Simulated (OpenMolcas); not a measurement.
**Os⁵⁺ with 6 ligands (hydroxide): CASSCF and CASPT2 levels and susceptibility**

Aim: the ligand-field states of Os⁵⁺ in this surrounding, its lowest levels with spin-orbit coupling and its magnetic susceptibility.

The numbers are computed with OpenMolcas 26.06 (state-averaged CASSCF and CASPT2, spin-orbit coupling by RASSI with atomic mean-field integrals), except any that are marked as measured or tabulated.

## (1) The system

| Item | Value |
| --- | --- |
| Species | Os⁵⁺ (osmium, Z = 76, 71 electrons) |
| Basis | ANO-RCC-VDZP [7s6p4d2f1g], 182 functions with the ligands |
| Scalar Hamiltonian | DKH2, point nucleus |
| Inactive shells | 1s 2s 2p 3s 3p 3d 4s 4p 4d 4f 5s 5p of the metal, and all ligand shells |
| Active space | 3 electrons in 5 orbitals (5d) |
| Some configurations of this space | 5d³ |
| Orbitals | optimised for each spin and parity, averaged over all roots |

Outer shells as boxes (Hund's rule):

5d3
```
5d [↑ ][↑ ][↑ ][  ][  ]
```

Os⁵⁺ is taken with 6 ligands (hydroxide) in octahedron coordination (S6) at 1.91 Å. Ligand basis ANO-RCC-VDZP. The distances are assumed, not relaxed.

```xyz
13

Os    0.0000    0.0000    0.0000
O     1.9100    0.0000    0.0000
H     2.3199    0.8791    0.0000
O     0.0000    1.9100    0.0000
H     0.0000    2.3199    0.8791
O    -1.9100    0.0000    0.0000
H    -2.3199   -0.8791    0.0000
O     0.0000   -1.9100    0.0000
H     0.0000   -2.3199   -0.8791
O     0.0000    0.0000    1.9100
H     0.8791    0.0000    2.3199
O     0.0000    0.0000   -1.9100
H    -0.8791    0.0000   -2.3199
```

Each step is its own input file, run in one work folder so that later steps find the files of earlier ones. Labels, J, g values, rates, χT and fits are worked out afterwards by a script from the matrices that RASSI stores. The input lists half of the charges; inversion (Group=XYZ) makes the rest.

## (2) One- and two-electron integrals

Contents of a.inp:

```
&GATEWAY
Coord
13

Os 0.0 0.0 0.0
O 1.910000 0.000000 0.000000
H 2.319940 0.879119 0.000000
O 0.000000 1.910000 0.000000
H 0.000000 2.319940 0.879119
O -1.910000 0.000000 0.000000
H -2.319940 -0.879119 0.000000
O 0.000000 -1.910000 0.000000
H 0.000000 -2.319940 -0.879119
O 0.000000 0.000000 1.910000
H 0.879119 0.000000 2.319940
O 0.000000 0.000000 -1.910000
H -0.879119 0.000000 -2.319940
Basis=Os.ANO-RCC-VDZP,H.ANO-RCC-VDZP,O.ANO-RCC-VDZP
Group=XYZ
NoMove
AngMom=0.0 0.0 0.0
AMFI
RICD
XField
3 Angstrom 0
5.310000 0.000000 0.000000 0.166667
0.000000 5.310000 0.000000 0.166667
0.000000 0.000000 5.310000 0.166667
&SEWARD
```

The run is started by

```
$ OMP_NUM_THREADS=1 MOLCAS_MEM=2457 MOLCAS_PROJECT=a pymolcas a.inp > a.log
```

The program printed:

```text
Basis set label: OS.ANO-RCC...7S6P4D2F1G.

      Electronic valence basis set:
      ------------------
      Associated Effective Charge  76.000000 au
      Associated Actual Charge     76.000000 au
      Nuclear Model: Point charge

      Shell  nPrim  nBasis  Cartesian Spherical Contaminant
         s      24       7        X
         p      21       6        X
         d      15       4                 X
         f      11       2                 X
         g       4       1                 X
                  Relativistic Douglas-Kroll-Hess integrals:
                    - DKH order of Hamiltonian: 2
                    - DKH order of Properties : 0
                  Atomic mean-field integrals
```

## (3) CASSCF: quartets of even parity, 10 roots

Contents of a.inp:

```
&RASSCF
FileOrb=start.orb
Symmetry=1
Spin=4
nActEl=3 0 0
Inactive=30 34
Ras2=5 0
CIRoot=10 10 1
SDav=10
CIMx=300
Iter=150 100
PrWF=0.3
OrbListing=Nothing
MaxOrb=0
LevShft=1.0
>>> COPY $Project.JobIph JOB001
```

start.orb holds start orbitals that the driver prepared beforehand, or those of the step before.

The program printed (excerpt; [...] marks lines left out):

```text
[...]
      Number of active orbitals                  5
[...]
      Spin quantum number                      1.5
[...]
      Active orbitals                            5   0
[...]
      Number of CSFs                            10
      Number of root(s) required                10
[...]
      Convergence after 21 iterations
[...]
      Natural orbitals and occupation numbers for root  1
      sym 1:   0.999999   1.000000   0.000001   0.999999   0.000001
      Natural orbitals and occupation numbers for root  2
      sym 1:   1.000000   0.240723   0.759277   0.759277   0.240723
      Natural orbitals and occupation numbers for root  3
      sym 1:   0.240723   1.000000   0.240723   0.759277   0.759277
::    RASSCF root number  1 Total energy: -17690.92686916
::    RASSCF root number  2 Total energy: -17690.71411129
::    RASSCF root number  3 Total energy: -17690.71411129
[...]
::    RASSCF root number  7 Total energy: -17690.67904175
::    RASSCF root number  8 Total energy: -17690.49545604
::    RASSCF root number  9 Total energy: -17690.49545604
::    RASSCF root number 10 Total energy: -17690.49064781
```

## (4) CASSCF: doublets of even parity, 40 roots

Contents of a.inp:

```
&RASSCF
FileOrb=start.orb
Symmetry=1
Spin=2
nActEl=3 0 0
Inactive=30 34
Ras2=5 0
CIRoot=40 40 1
SDav=40
CIMx=300
Iter=150 100
PrWF=0.3
OrbListing=Nothing
MaxOrb=0
LevShft=1.0
>>> COPY $Project.JobIph JOB002
```

The run is started by

```
$ OMP_NUM_THREADS=1 MOLCAS_MEM=2457 MOLCAS_PROJECT=a pymolcas a.inp > a.log
```

The program printed (excerpt; [...] marks lines left out):

```text
[...]
      Number of active orbitals                  5
[...]
      Spin quantum number                      0.5
[...]
      Active orbitals                            5   0
[...]
      Number of CSFs                            40
      Number of root(s) required                40
[...]
      Convergence after 14 iterations
[...]
      Natural orbitals and occupation numbers for root  1
      sym 1:   0.994841   0.991745   0.000661   1.007516   0.005237
      Natural orbitals and occupation numbers for root  2
      sym 1:   1.006974   0.996708   0.005239   0.990420   0.000660
      Natural orbitals and occupation numbers for root  3
      sym 1:   0.995813   1.003828   0.001291   0.998442   0.000627
::    RASSCF root number  1 Total energy: -17690.86997965
::    RASSCF root number  2 Total energy: -17690.86997965
::    RASSCF root number  3 Total energy: -17690.86367048
[...]
::    RASSCF root number 27 Total energy: -17690.45539449
::    RASSCF root number 28 Total energy: -17690.45539448
::    RASSCF root number 29 Total energy: -17690.45326934
::    RASSCF root number 30 Total energy: -17690.44913310
```

## (5) State interaction with spin-orbit coupling

Contents of a.inp:

```
&RASSI
NrOfJobIphs=2 10 40
1 2 3 4 5 6 7 8 9 10
1 2 3 4 5 6 7 8 9 10 11 12 13 14 15 16 17 18 19 20 21 22 23 24 25 26 27
28 29 30 31 32 33 34 35 36 37 38 39 40
IphNames
JOB001
JOB002
EJob
SpinOrbit
DIPRint=1.0
SOCoupling=1000.0
Subsets=2
Property=9
'ANGMOM' 1 'ANGMOM' 2 'ANGMOM' 3 'MLTPL  1' 1 'MLTPL  1' 2 'MLTPL  1' 3
'AMFI' 1 'AMFI' 2 'AMFI' 3
SOProperty=3
'ANGMOM' 1 'ANGMOM' 2 'ANGMOM' 3
```

The program printed (excerpt; [...] marks lines left out):

```text
SPIN-FREE ENERGIES:
  (Shifted by EMIN (a.u.) =     -17690.9268691611)
 SF State       Relative EMIN(au)   Rel lowest level(eV)    D:o, cm**(-1)
     1             0.0000000000        0.0000000000              0.0000
    11             0.0568895066        1.5480423383          12485.8035
    12             0.0568895066        1.5480423383          12485.8035
    13             0.0631986763        1.7197235921          13870.5062
    14             0.0631986763        1.7197235921          13870.5062
    15             0.0656782377        1.7871958945          14414.7070
    16             0.0963011603        2.6204880682          21135.6617
    17             0.0978831583        2.6635364282          21482.8701
    18             0.0978831583        2.6635364282          21482.8701
     2             0.2127578728        5.7894366542          46694.9557
[...]
Eigenvalues of complex Hamiltonian:
   -----------------------------------
  (Shifted by EMIN (a.u.) =     -17690.9268691611)
 SO State       Relative EMIN(au)   Rel lowest level(eV)    D:o, cm**(-1)
     1            -0.0072107886        0.0000000000              0.0000
     2            -0.0072107886        0.0000000000              0.0000
     3            -0.0065846420        0.0170383190            137.4233
     4            -0.0065846420        0.0170383190            137.4233
     5             0.0481919168        1.5075844172          12159.4884
     6             0.0481919168        1.5075844172          12159.4884
     7             0.0482629777        1.5095180811          12175.0844
     8             0.0482629777        1.5095180811          12175.0844
     9             0.0554179344        1.7042143723          13745.4159
    10             0.0554179344        1.7042143723          13745.4159
    11             0.0564025458        1.7310070135          13961.5131
[...]
```

Time for these steps: 64 s (1 thread of Arm Neoverse V1, shared host).

States without spin-orbit coupling:

```
  state  degeneracy  E (cm-1)
quartet           1         0
doublet           2     12486
doublet           2     13871
doublet           1     14415
doublet           1     21136
doublet           2     21483
quartet           2     46695
quartet           1     46950
quartet           1     54125
quartet           2     54392
doublet           1     56992
doublet           2     57449
doublet           1     57628
doublet           2     58664
doublet           1     58675
doublet           2     60789
doublet           1     62994
doublet           2     63129
doublet           2     66370
doublet           1     66675
doublet           1     70317
doublet           2     78886
quartet           2     94684
quartet           1     95740
```

With spin-orbit coupling:

```
E (cm-1)  Degeneracy  2S+1               g
     0.0           2     4  1.84 3.59 3.59
   137.4           2     4  0.00 0.00 5.44
   12159           2     2  0.97 0.97 2.37
   12175           2     2  0.00 0.00 2.42
   13745           2     2  0.00 0.00 2.46
   13962           2     2  0.53 0.53 1.90
   15006           2     2  0.14 0.14 0.53
   22713           2     2  1.62 1.87 1.87
   24236           2     2  0.28 0.42 0.42
   24245           2     2  0.00 0.00 0.56
   46297           2     4  2.57 2.57 2.90
   46921           2     4  0.59 2.63 2.63
   47072           2     4  0.00 0.00 3.60
   47706           2     4  0.00 0.00 2.40
   47954           2     4  1.23 1.23 1.98
   48653           2     4  2.29 2.29 2.41
   53415           2     4  2.80 2.83 2.83
   54746           2     4  1.20 2.32 2.32
   54921           2     4  0.00 0.00 3.20
   55508           2     4  0.26 1.99 1.99
   56583           2     4  0.00 0.00 4.04
   56662           2     4  0.68 0.68 4.33
   57767           2     2  0.59 0.59 0.64
   58415           2     2  0.04 0.92 0.92
```

The table of states holds 24 of 33 computed; the rest, higher up, is left out. Principal g values are given for doublets only; a zero marks a field direction without first-order Zeeman splitting.

Powder χT (cm³ K/mol): 0.92 at 2 K, 0.94 at 5 K, 0.97 at 10 K, 1.03 at 20 K, 1.21 at 50 K, 1.38 at 100 K, 1.45 at 150 K, 1.48 at 200 K, 1.50 at 250 K, 1.51 at 300 K.

The orbitals of the open shell are 63 to 80 % metal; the Mulliken charge of the metal is +2.18 e.

## (6) CASPT2: IPEA 0.25, imaginary shift 0.1 (closed shells correlated: 5s 5p of the metal, with ligand shells; the Frozen line counts the rest)

Contents of a.inp:

```
>>> COPY JOB001 $Project.JobIph
&CASPT2
Multistate=10 1 2 3 4 5 6 7 8 9 10
NoMult
Frozen=17 19
IPEA=0.25
Imaginary=0.1
MaxIter=60
WThr=0.0 0.3 0.05
PrWF=0.5
NoMix
>>> COPY JOB002 $Project.JobIph
&CASPT2
Multistate=40 1 2 3 4 5 6 7 8 9 10 11 12 13 14 15 16 17 18 19 20 21 22
23 24 25 26 27 28 29 30 31 32 33 34 35 36 37 38 39 40
NoMult
Frozen=17 19
IPEA=0.25
Imaginary=0.1
MaxIter=60
WThr=0.0 0.3 0.05
PrWF=0.5
NoMix
```

The program printed:

```text
Orbital specifications:
      -----------------------

      Symmetry species                           1   2
                                                ag  au
      Frozen orbitals                           17  19
      Inactive orbitals                         13  15
      Active orbitals                            5   0
      Secondary orbitals                        58  55
      Deleted orbitals                           0   0
      Number of basis functions                 93  89
Type of calculation                        SS-CASPT2
      Fock operator                              state-specific
      IPEA shift                                 0.25
      Real shift                                 0.00
      Imaginary shift                            0.10
      The input orbitals will be transformed to quasi-canonical
Reference energy:      -17690.9268691611
      E2 (Non-variational):      -1.7132972945
      Shift correction:          -0.0019983754
      E2 (Variational):          -1.7152956698
      Total energy:          -17692.6421648309
      Residual norm:              0.0000003880
      Reference weight:           0.66175
      Contributions to the CASPT2 correlation energy
      Active & Virtual Only:         -0.0083655299
      One Inactive Excited:          -0.1754200005
      Two Inactive Excited:          -1.5295117641
Reference energy:      -17690.7141112883
      E2 (Non-variational):      -1.7190721733
      Shift correction:          -0.0021156910
      E2 (Variational):          -1.7211878643
      Total energy:          -17692.4352991526
      Residual norm:              0.0000002246
      Reference weight:           0.65708
      Contributions to the CASPT2 correlation energy
      Active & Virtual Only:         -0.0081107281
      One Inactive Excited:          -0.1869752744
      Two Inactive Excited:          -1.5239861708
::    CASPT2 Root  1     Total energy: -17692.64216483
::    CASPT2 Root  2     Total energy: -17692.43529915
::    CASPT2 Root  3     Total energy: -17692.43509897
::    CASPT2 Root  4     Total energy: -17692.43477148
::    CASPT2 Root  5     Total energy: -17692.41370359
::    CASPT2 Root  6     Total energy: -17692.41125220
::    CASPT2 Root  7     Total energy: -17692.41117015
::    CASPT2 Root  8     Total energy: -17692.21929564
::    CASPT2 Root  9     Total energy: -17692.21939047
::    CASPT2 Root 10     Total energy: -17692.21334232
Orbital specifications:
      -----------------------

      Symmetry species                           1   2
                                                ag  au
      Frozen orbitals                           17  19
      Inactive orbitals                         13  15
      Active orbitals                            5   0
      Secondary orbitals                        58  55
      Deleted orbitals                           0   0
      Number of basis functions                 93  89
Type of calculation                        SS-CASPT2
      Fock operator                              state-specific
      IPEA shift                                 0.25
      Real shift                                 0.00
      Imaginary shift                            0.10
      The input orbitals will be transformed to quasi-canonical
Reference energy:      -17690.8699796545
      E2 (Non-variational):      -1.7259010246
      Shift correction:          -0.0020146835
      E2 (Variational):          -1.7279157081
      Total energy:          -17692.5978953625
      Residual norm:              0.0000002664
      Reference weight:           0.65928
      Contributions to the CASPT2 correlation energy
      Active & Virtual Only:         -0.0112073872
      One Inactive Excited:          -0.1772033647
      Two Inactive Excited:          -1.5374902727
Reference energy:      -17690.8699796544
      E2 (Non-variational):      -1.7260851898
      Shift correction:          -0.0020192672
      E2 (Variational):          -1.7281044571
      Total energy:          -17692.5980841115
      Residual norm:              0.0000002719
      Reference weight:           0.65914
      Contributions to the CASPT2 correlation energy
      Active & Virtual Only:         -0.0111981976
      One Inactive Excited:          -0.1772932852
      Two Inactive Excited:          -1.5375937070
::    CASPT2 Root  1     Total energy: -17692.59789536
::    CASPT2 Root  2     Total energy: -17692.59808411
::    CASPT2 Root  3     Total energy: -17692.60021152
::    CASPT2 Root  4     Total energy: -17692.59989422
::    CASPT2 Root  5     Total energy: -17692.59527330
::    CASPT2 Root  6     Total energy: -17692.57029359
::    CASPT2 Root  7     Total energy: -17692.56883007
::    CASPT2 Root  8     Total energy: -17692.56851201
::    CASPT2 Root  9     Total energy: -17692.40775687
::    CASPT2 Root 10     Total energy: -17692.40285084
::    CASPT2 Root 11     Total energy: -17692.40252533
::    CASPT2 Root 12     Total energy: -17692.40184840
::    CASPT2 Root 13     Total energy: -17692.39876271
::    CASPT2 Root 14     Total energy: -17692.39814035
::    CASPT2 Root 15     Total energy: -17692.39912671
::    CASPT2 Root 16     Total energy: -17692.39341796
::    CASPT2 Root 17     Total energy: -17692.39324211
::    CASPT2 Root 18     Total energy: -17692.38803866
::    CASPT2 Root 19     Total energy: -17692.38625997
::    CASPT2 Root 20     Total energy: -17692.38640827
::    CASPT2 Root 21     Total energy: -17692.37439483
::    CASPT2 Root 22     Total energy: -17692.37387482
::    CASPT2 Root 23     Total energy: -17692.37399951
::    CASPT2 Root 24     Total energy: -17692.37125054
::    CASPT2 Root 25     Total energy: -17692.33107569
::    CASPT2 Root 26     Total energy: -17692.33196059
::    CASPT2 Root 27     Total energy: -17692.19654868
::    CASPT2 Root 28     Total energy: -17692.19757224
::    CASPT2 Root 29     Total energy: -17692.19591221
::    CASPT2 Root 30     Total energy: -17692.19782550
```

This run: 5.4 min of run time, 1 thread of Arm Neoverse V1, shared host.

SS-CASPT2: lowest energy less the reference's lowest, -1.7153 hartree; reference weights 0.634 to 0.662.

Spin-free states:

```
  state  degeneracy  E (cm-1)
quartet           1         0
doublet           2      9243
doublet           2      9695
doublet           1     10292
doublet           1     15774
doublet           2     16130
quartet           2     45424
quartet           1     45518
quartet           1     50141
quartet           2     50688
doublet           1     51447
doublet           2     52559
doublet           1     52743
doublet           1     53341
doublet           2     53489
doublet           2     54613
doublet           1     55774
doublet           2     56148
doublet           2     58826
doublet           1     58855
doublet           1     59459
doublet           2     68179
quartet           2     92799
quartet           1     94116
```

With spin-orbit coupling:

```tsv
E (cm-1)	Degeneracy	2S+1	g
0	2	4	1.78 3.41 3.41
180	2	4	0.00 0.00 5.20
8720	2	2	0.00 0.00 3.42
9000	2	2	1.51 1.69 1.69
10360	2	2	0.00 0.00 1.51
10380	2	2	0.16 0.16 1.59
11090	2	2	0.10 0.39 0.39
17720	2	2	1.71 1.83 1.83
19640	2	2	0.00 0.00 0.58
19710	2	2	0.24 0.44 0.44
45090	2	4	2.47 2.47 2.65
45580	2	4	0.28 2.32 2.32
45590	2	4	0.00 0.00 3.39
46110	2	4	0.00 0.00 1.52
46410	2	4	1.01 1.11 1.11
47200	2	4	1.74 1.74 2.50
49470	2	4	2.53 2.53 2.58
50760	2	4	0.61 1.56 1.56
50890	2	4	0.00 0.00 2.17
51390	2	2	0.13 1.40 1.40
53130	2	4	0.00 0.00 4.04
53150	2	4	0.91 0.91 2.69
53340	2	4	0.23 0.23 0.65
54050	2	2	0.60 0.60 0.68
```

Powder χT (cm³ K/mol): 0.83 at 2 K, 0.85 at 5 K, 0.87 at 10 K, 0.91 at 20 K, 1.04 at 50 K, 1.20 at 100 K, 1.28 at 150 K, 1.33 at 200 K, 1.35 at 250 K, 1.37 at 300 K.

## (7) The methods side by side

A. CASSCF
B. SS-CASPT2, IPEA 0.25, imaginary shift 0.1 (closed shells correlated: 5s 5p of the metal, with ligand shells; the Frozen line counts the rest)

```
method  ground state  first state of that spin (cm-1)  first gap with spin-orbit (cm-1)  χT at 300 K
     A       quartet                    quartet 46690                             137.4         1.51
     B       quartet                    quartet 45420                             181.8         1.37
```

## (8) Summary of results

| quantity | value |
| --- | --- |
| method | SS-CASPT2, IPEA 0.25, imaginary shift 0.1 (closed shells correlated: 5s 5p of the metal, with ligand shells; the Frozen line counts the rest) |
| spin-free ground state | quartet, 1-fold in its orbital part |
| first state of the same spin within the active space | quartet at 45400 cm⁻¹ |
| lowest level | 2-fold, g = 1.78, 3.41, 3.41 |
| next level | 181.8 cm⁻¹ |
| χT at 300 K | 1.37 cm³ K/mol |
| effective moment at 300 K | 3.31 μB |

Cost by method:

```
                                              method  time of its own steps  time with the reference
                                           A. CASSCF                   64 s                     64 s
B. SS-CASPT2, IPEA 0.25, imaginary shift 0.1, +5s 5p                5.4 min                  6.5 min
```

Times are of one thread on a shared host.

The spin-free ground state (quartet) is 1-fold and keeps the highest spin of the shell. χT at 300 K is 1.37, against 1.88 cm³ K/mol for the spin alone, so spin-orbit coupling lowers it. CASPT2 does not keep the components of a term degenerate, and the means are used. The bonds are covalent and no ligand orbital is active, so the numbers are rough.
